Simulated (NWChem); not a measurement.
# C3H4F2; SMILES C/C(F)=C\F

```xyz
9

C     -1.4055     0.6444     0.0000
C      0.0581     0.4232     0.0000
F      0.7978     1.5392     0.0000
C      0.6984    -0.7460     0.0000
F      0.0294    -1.8995     0.0000
H     -1.7078     1.2219     0.8883
H     -1.9364    -0.3154     0.0000
H     -1.7078     1.2219    -0.8883
H      1.7861    -0.8426     0.0000
```
Atoms are numbered in this order, from 1.

Results from NWChem. Pople sets run with spherical d functions. Structure relaxed at the PBE0/def2-SVP level. GIAO values for the isolated, static molecule; σ is the absolute isotropic shielding, δ = σ(reference) − σ with the isolated reference molecule computed at the same levels (13C: tetramethylsilane, 19F: trichlorofluoromethane, 1H: tetramethylsilane).

```csv
level,δ C1 (ppm),δ C2 (ppm),δ F3 (ppm),δ C4 (ppm),δ F5 (ppm),δ H6 (rotor mean) (ppm),δ H9 (ppm)
BHandHLYP/pcSseg-1,13.2,162.5,-147.1,148.3,-174.5,2.10,7.31
B3LYP/6-31G*,12.7,144.7,-149.7,133.1,-171.5,1.81,6.78
B3LYP/6-311G**,13.1,(withheld),(withheld),(withheld),(withheld),(withheld),(withheld)
```

### Question
Complete the blanks.

### Answer

- B3LYP/6-311G**, δ C2 (ppm): 160.1
- B3LYP/6-311G**, δ F3 (ppm): -165.7
- B3LYP/6-311G**, δ C4 (ppm): 145.3
- B3LYP/6-311G**, δ F5 (ppm): -193.6
- B3LYP/6-311G**, δ H6 (rotor mean) (ppm): 1.96
- B3LYP/6-311G**, δ H9 (ppm): 7.10
